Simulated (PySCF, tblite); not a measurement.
# C5H10BFSi: geometry, infrared bands and NMR shifts

Wanted: the infrared bands and NMR shifts of C5H10BFSi (`C/C(BF)=C/C=C\[SiH3]`), by calculation.

The runs use tblite 0.8.0 and PySCF 2.14.0, with density-fitted response routines of our own; the level of theory stands in each step. All values are computed, except where a source is named. Atoms are numbered from 0 throughout.

### 1 Starting geometry

18 atoms, charge 0, multiplicity 1; geometry from: force field or distance geometry start.

Bonds of the start (Å): C0–C1 1.50, C1–B2 1.57, B2–F3 1.46, C1–C4 1.36, C4–C5 1.49, C5–C6 1.34, C6–Si7 1.86, C0–H8 1.11, C0–H9 1.11, C0–H10 1.12, B2–H11 1.17, C4–H12 1.08, C5–H13 1.08, C6–H14 1.07, Si7–H15 1.48, Si7–H16 1.47, Si7–H17 1.46.

### 2 Geometry optimisation with GFN2-xTB

The job: settings as JSON, then the geometry in Å.

```
{"job": {"kind": "relax", "xc": "GFN2-xTB", "basis": "xTB"}, "charge": 0, "multiplicity": 1}
C     -2.255300     0.918600     0.985700
C     -1.475200     0.240800    -0.103200
B     -2.167800     0.039000    -1.493500
F     -3.550500     0.464900    -1.687600
C     -0.183800    -0.087100     0.154100
C      0.703200    -0.785500    -0.815800
C      2.031100    -0.911400    -0.649900
Si     3.011600    -0.207200     0.769700
H     -1.903800     0.623300     1.998800
H     -2.168000     2.020600     0.881900
H     -3.341900     0.646700     0.921700
H     -1.595700    -0.344900    -2.443900
H      0.217100     0.165500     1.129400
H      0.290300    -1.248400    -1.696000
H      2.591800    -1.447100    -1.392500
H      2.529200    -0.795500     2.041100
H      4.430100    -0.528000     0.586600
H      2.829000     1.242100     0.801800
```

Command:

```
$ OMP_NUM_THREADS=1 python probes_run.py task.json out
```

The driver reads the jobs from task.json and runs them one after another.

Standard output:

```text
step      E/eV     max force
  0    -638.78331    3.284
  1    -639.04154    1.963
  2    -639.10485    2.133
  3    -639.14706    0.513
  4    -639.16669    0.299
  5    -639.18094    0.272
  6    -639.18505    0.233
  7    -639.19181    0.206
  8    -639.19531    0.188
  9    -639.19822    0.107
 10    -639.19981    0.111
 11    -639.20109    0.085
 12    -639.20207    0.084
 13    -639.20298    0.084
 14    -639.20378    0.070
 15    -639.20450    0.070
 16    -639.20518    0.074
 17    -639.20588    0.064
 18    -639.20657    0.058
 19    -639.20723    0.057
 20    -639.20781    0.066
 21    -639.20831    0.068
 22    -639.20880    0.058
 23    -639.20930    0.050
 24    -639.20982    0.044
 25    -639.21025    0.049
 26    -639.21056    0.042
 27    -639.21079    0.049
 28    -639.21105    0.050
 29    -639.21137    0.053
 30    -639.21170    0.047
 31    -639.21201    0.038
 32    -639.21229    0.041
 33    -639.21260    0.048
 34    -639.21295    0.045
 35    -639.21331    0.046
 36    -639.21368    0.041
 37    -639.21414    0.058
 38    -639.21478    0.078
 39    -639.21552    0.070
 40    -639.21620    0.062
 41    -639.21683    0.071
 42    -639.21764    0.087
 43    -639.21884    0.127
 44    -639.22039    0.122
 45    -639.22187    0.095
 46    -639.22298    0.072
 47    -639.22379    0.085
 48    -639.22395    0.137
 49    -639.22512    0.078
 50    -639.22571    0.047
 51    -639.22672    0.079
 52    -639.22718    0.080
 53    -639.22816    0.064
 54    -639.22853    0.047
 55    -639.22876    0.040
 56    -639.22894    0.036
 57    -639.22914    0.032
 58    -639.22930    0.032
 59    -639.22943    0.026
 60    -639.22957    0.035
 61    -639.22975    0.044
 62    -639.22996    0.036
 63    -639.23018    0.041
 64    -639.23041    0.043
 65    -639.23071    0.045
 66    -639.23112    0.056
 67    -639.23165    0.049
 68    -639.23214    0.071
 69    -639.23258    0.062
 70    -639.23293    0.049
 71    -639.23328    0.031
 72    -639.23346    0.031
 73    -639.23375    0.034
 74    -639.23393    0.034
 75    -639.23414    0.033
 76    -639.23433    0.024
 77    -639.23449    0.016
 78    -639.23456    0.013
 79    -639.23459    0.015
 80    -639.23461    0.010
 81    -639.23465    0.013
 82    -639.23472    0.018
 83    -639.23480    0.018
 84    -639.23489    0.020
 85    -639.23495    0.019
 86    -639.23500    0.018
 87    -639.23505    0.015
 88    -639.23512    0.017
 89    -639.23518    0.021
 90    -639.23523    0.017
 91    -639.23525    0.011
 92    -639.23527    0.012
 93    -639.23529    0.010
```

Along the way: (not every step is listed)

```tsv
step	energy from step 0 (eV)	largest force (eV/Å)
0	0.0000	3.2839
1	-0.2582	1.9628
2	-0.3215	2.1332
3	-0.3637	0.5134
4	-0.3834	0.2986
5	-0.3976	0.2724
6	-0.4017	0.2331
7	-0.4085	0.2064
8	-0.4120	0.1876
16	-0.4219	0.0743
24	-0.4265	0.0441
32	-0.4290	0.0405
40	-0.4329	0.0622
48	-0.4406	0.1366
56	-0.4456	0.0361
64	-0.4471	0.0433
72	-0.4502	0.0306
80	-0.4513	0.0104
88	-0.4518	0.0171
89	-0.4519	0.0207
90	-0.4519	0.0166
91	-0.4519	0.0112
92	-0.4520	0.0122
93	-0.4520	0.0095
```

Distances of close pairs at the start and the end, largest changes first:

```tsv
bond	before (Å)	after (Å)	change (Å)
B2–F3	1.460	1.324	-0.136
C4–C5	1.488	1.434	-0.054
C0–H10	1.122	1.089	-0.033
C0–H8	1.112	1.088	-0.024
C0–H9	1.110	1.090	-0.021
C6–Si7	1.863	1.883	+0.019
Si7–H15	1.482	1.467	-0.015
C1–B2	1.566	1.552	-0.014
```

The end geometry stands in the next job.

### 3 Harmonic vibrations with GFN2-xTB

The job: settings as JSON, then the geometry in Å.

```
{"job": {"kind": "ir", "xc": "GFN2-xTB", "basis": "xTB"}, "charge": 0, "multiplicity": 1}
C     -2.225483     0.984244     0.928707
C     -1.458961     0.291144    -0.166505
B     -2.266390    -0.075331    -1.440334
F     -3.538686     0.287293    -1.490284
C     -0.143540     0.033651     0.023239
C      0.750256    -0.590317    -0.909018
C      2.051269    -0.803716    -0.661952
Si     2.990010    -0.359096     0.908106
H     -1.604367     1.176451     1.800795
H     -2.619304     1.930532     0.559227
H     -3.079861     0.377998     1.226873
H     -1.879318    -0.657924    -2.383012
H      0.316791     0.325373     0.962680
H      0.322994    -0.888969    -1.857203
H      2.627668    -1.279538    -1.446320
H      2.437621    -1.077235     2.061300
H      4.387417    -0.752886     0.716496
H      2.923125     1.084643     1.155549
```

Standard output:

```text
mode    cm-1     km/mol
  1      35.3      0.57
  2      79.5      0.58
  3      93.4      0.10
  4     101.4      0.48
  5     105.8      0.41
  6     170.6      1.25
  7     177.4      0.60
  8     234.6      5.34
  9     330.5      0.04
 10     367.4      0.02
 11     417.5      0.30
 12     454.3      3.79
 13     534.8     67.07
 14     550.7     82.09
 15     629.8     47.03
 16     715.5     33.30
 17     730.9      2.85
 18     757.1     53.65
 19     788.8    300.48
 20     799.6    220.39
 21     802.7    391.65
 22     821.8     34.32
 23     880.6     18.24
 24     950.9      4.42
 25    1019.5     36.66
 26    1024.4      6.57
 27    1069.9     30.61
 28    1121.3     11.10
 29    1158.6      5.50
 30    1230.3    293.78
 31    1258.0    219.27
 32    1315.2    150.61
 33    1365.6     21.90
 34    1400.0      5.58
 35    1471.5      4.23
 36    1483.6     15.65
 37    1598.0     15.68
 38    1604.8     63.34
 39    2231.9    418.22
 40    2238.1    200.21
 41    2257.7    301.36
 42    2611.2    118.44
 43    3003.8     18.76
 44    3010.6     27.52
 45    3021.5     19.67
 46    3028.8     37.73
 47    3033.1     30.46
 48    3064.7     64.61
```

Which atoms move in the most intense modes:

```tsv
cm⁻¹	km/mol	atoms
789	300.5	H15 39 %, H17 39 %, Si7 11 %
800	220.4	H16 51 %, H15 24 %, H17 12 %
803	391.6	H17 35 %, H16 32 %, H15 23 %
1230	293.8	B2 35 %, H13 27 %, F3 13 %
1258	219.3	H13 22 %, B2 22 %, H12 20 %, H14 11 %
2232	418.2	H15 62 %, H17 34 %
2238	200.2	H17 60 %, H15 33 %
2258	301.4	H16 93 %
```

### 4 Nuclear shieldings: PBE0/pcSseg-1

Same as in step 3 but for these lines:

```diff
@@ -1,2 +1,2 @@
-{"job": {"kind": "ir", "xc": "GFN2-xTB", "basis": "xTB"}, "charge": 0, "multiplicity": 1}
+{"job": {"kind": "nmr", "xc": "PBE0", "basis": "pcSseg-1"}, "charge": 0, "multiplicity": 1}
 C     -2.225483     0.984244     0.928707
```

Method: GIAO PBE0/pcSseg-1 NMR shielding, non-relativistic, gas phase.

Standard output:

```text
coarse grid: 15432 points
cycle   1  E = -610.0963847881  dE =  7.206e-01  |g| = 5.245e-01  |ddm| = 3.836e+00
cycle   2  E = -610.0692480847  dE =  2.714e-02  |g| = 7.002e-01  |ddm| = 9.557e-01
cycle   3  E = -610.1522324179  dE = -8.298e-02  |g| = 8.058e-02  |ddm| = 5.540e-01
cycle   4  E = -610.1533009208  dE = -1.069e-03  |g| = 3.209e-02  |ddm| = 9.318e-02
cycle   5  E = -610.1535325169  dE = -2.316e-04  |g| = 1.118e-02  |ddm| = 4.105e-02
cycle   6  E = -610.1535615068  dE = -2.899e-05  |g| = 4.084e-03  |ddm| = 1.309e-02
cycle   7  E = -610.1535661339  dE = -4.627e-06  |g| = 6.502e-04  |ddm| = 4.742e-03
final grid: 144504 points
cycle   8  E = -610.2047446141  dE = -5.699e-05  |g| = 7.280e-03  |ddm| = 4.410e-02
cycle   9  E = -610.2047418289  dE =  2.785e-06  |g| = 7.875e-03  |ddm| = 1.483e-02
cycle  10  E = -610.2047585647  dE = -1.674e-05  |g| = 1.110e-03  |ddm| = 8.090e-03
cycle  11  E = -610.2047588733  dE = -3.087e-07  |g| = 4.083e-04  |ddm| = 1.455e-03
cycle  12  E = -610.2047589154  dE = -4.212e-08  |g| = 9.128e-05  |ddm| = 4.156e-04
cycle  13  E = -610.2047589170  dE = -1.617e-09  |g| = 4.676e-05  |ddm| = 1.248e-04
cycle  14  E = -610.2047589176  dE = -5.654e-10  |g| = 8.692e-06  |ddm| = 4.910e-05
converged SCF energy = -610.2047589176

GIAO shielding tensors (ppm)
atom      isotropic    diamagn.    paramagn.     s11        s22        s33       span
  0 C      161.575     248.081     -86.506    148.693    153.125    182.907     34.214
  1 C       37.565     258.291    -220.727    -62.478      5.089    170.084    232.562
  2 B       55.303     193.149    -137.846     13.165     63.297     89.446     76.280
  3 F      198.131     464.538    -266.407     10.134     83.291    500.966    490.832
  4 C       23.341     260.004    -236.663    -92.392     36.869    125.546    217.938
  5 C       32.930     256.191    -223.261    -87.746     26.242    160.293    248.040
  6 C       52.720     258.718    -205.997    -56.328     42.341    172.148    228.476
  7 Si     438.448     880.102    -441.654    417.777    430.221    467.348     49.570
  8 H       30.063      31.325      -1.261     26.145     29.761     34.285      8.140
  9 H       29.408      28.970       0.438     25.712     27.878     34.633      8.921
 10 H       29.423      28.911       0.512     25.629     28.073     34.567      8.938
 11 H       25.986      30.775      -4.789     23.349     26.708     27.902      4.552
 12 H       24.251      36.851     -12.600     19.111     22.405     31.236     12.125
 13 H       23.577      33.854     -10.277     21.136     21.255     28.341      7.205
 14 H       25.400      30.269      -4.869     23.884     24.021     28.295      4.411
 15 H       27.315      29.378      -2.063     24.143     26.079     31.722      7.580
 16 H       27.669      28.316      -0.647     24.459     25.914     32.633      8.174
 17 H       27.308      29.450      -2.142     24.100     26.184     31.641      7.542
```

It took 64 s on 1 thread of Arm Neoverse N1, shared host; peak memory 0.85 GiB.

Shifts follow as δ = σ(reference) − σ, with reference shieldings (ppm) from runs at the same level and on the same kind of geometry: ¹H TMS 31.72, ¹³C TMS 186.9, ²⁹Si TMS 349.2, ¹⁹F CFCl3 170.9, ¹¹B BF3·OEt2 100.1. The references are single molecules in the gas phase, so shifts against H2O, NH3, PH3, H3PO4 or CFCl3 are not on the usual liquid scales and can be off by tens of ppm. Atoms listed in one row are averaged.

```tsv
atoms	environment	σ (ppm)	δ (ppm)	δ scaled to CDCl3
C4	alkene CH	23.3	163.6	157.7
C5	alkene CH	32.9	154.0	148.4
C1	fully substituted alkene carbon	37.6	149.4	143.9
C6	alkene CH	52.7	134.2	129.1
C0	allylic methyl carbon	161.6	25.4	22.8
H13	hydrogen on an alkene CH	23.58	8.14	7.78
H12	hydrogen on an alkene CH	24.25	7.47	7.14
H14	hydrogen on an alkene CH	25.40	6.32	6.06
H11	hydrogen on a boron bonded to C, F	25.99	5.73	–
H15, H16, H17	hydrogen on a silicon bonded to C	27.43	4.29	–
H8, H9, H10	hydrogen on an allylic methyl carbon	29.63	2.09	2.07
B2	boron bonded to C, F, H	55.3	44.8	–
F3	fluorine bonded to B	198.1	-27.2	–
Si7	silicon bonded to C, 3 H	438.4	-89.3	–
```

The scaled column applies a straight-line fit of computed shieldings to shifts measured in CDCl3, and one for carbons that bear F (root-mean-square error 0.16 ppm for H, 1.9 ppm for C).

Charges from the same density, by scheme (e):

```tsv
atoms	Mulliken	IAO	Hirshfeld	ESP fit
C0	-0.19	-0.41	-0.12	-0.59
C1	-0.45	-0.14	-0.07	0.04
B2	0.56	0.37	0.21	0.47
F3	-0.29	-0.30	-0.12	-0.26
C4	-0.07	-0.09	-0.02	-0.10
C5	-0.10	-0.12	-0.04	-0.30
C6	-0.40	-0.42	-0.13	-0.17
Si7	0.50	0.58	0.31	0.33
```

Mayer bond orders: C0–C1 1.06, C1–B2 0.99, B2–F3 1.14, C1–C4 1.71, C4–C5 1.14, C5–C6 1.82, C6–Si7 0.89.

### 5 What came out

| quantity | value |
| --- | --- |
| strongest single infrared mode (GFN2-xTB) | 2232 cm⁻¹, 418 km/mol |
| zero-point energy (GFN2-xTB) | 81.7 kcal/mol |
| ¹³C shifts against TMS (PBE0/pcSseg-1) | 163.6, 154.0, 149.4, 134.2, 25.4 ppm |
| ¹H shifts against TMS (PBE0/pcSseg-1, means over atoms taken as alike) | 8.14, 7.47, 6.32, 5.73, 4.29, 2.09 ppm |
| ¹¹B shifts against BF3·OEt2 (PBE0/pcSseg-1) | 44.8 ppm |
| ¹⁹F shifts against CFCl3 (PBE0/pcSseg-1) | -27.2 ppm |
| ²⁹Si shifts against TMS (PBE0/pcSseg-1) | -89.3 ppm |

**Reading.** Over 93 steps the energy fell by 0.452 eV; of the close pairs, B2–F3 changed most, 1.460 to 1.324 Å. No mode is imaginary among the 48: a minimum at this level. The strongest single mode, at 2232 cm⁻¹, moves mainly H15 and H17. Unscaled tight-binding wavenumbers are off by several per cent, some by more. Its intensities can rank the bands wrongly. At PBE0/pcSseg-1: Shielding is most anisotropic at F3 (span 491 ppm, paramagnetic term -266 ppm).
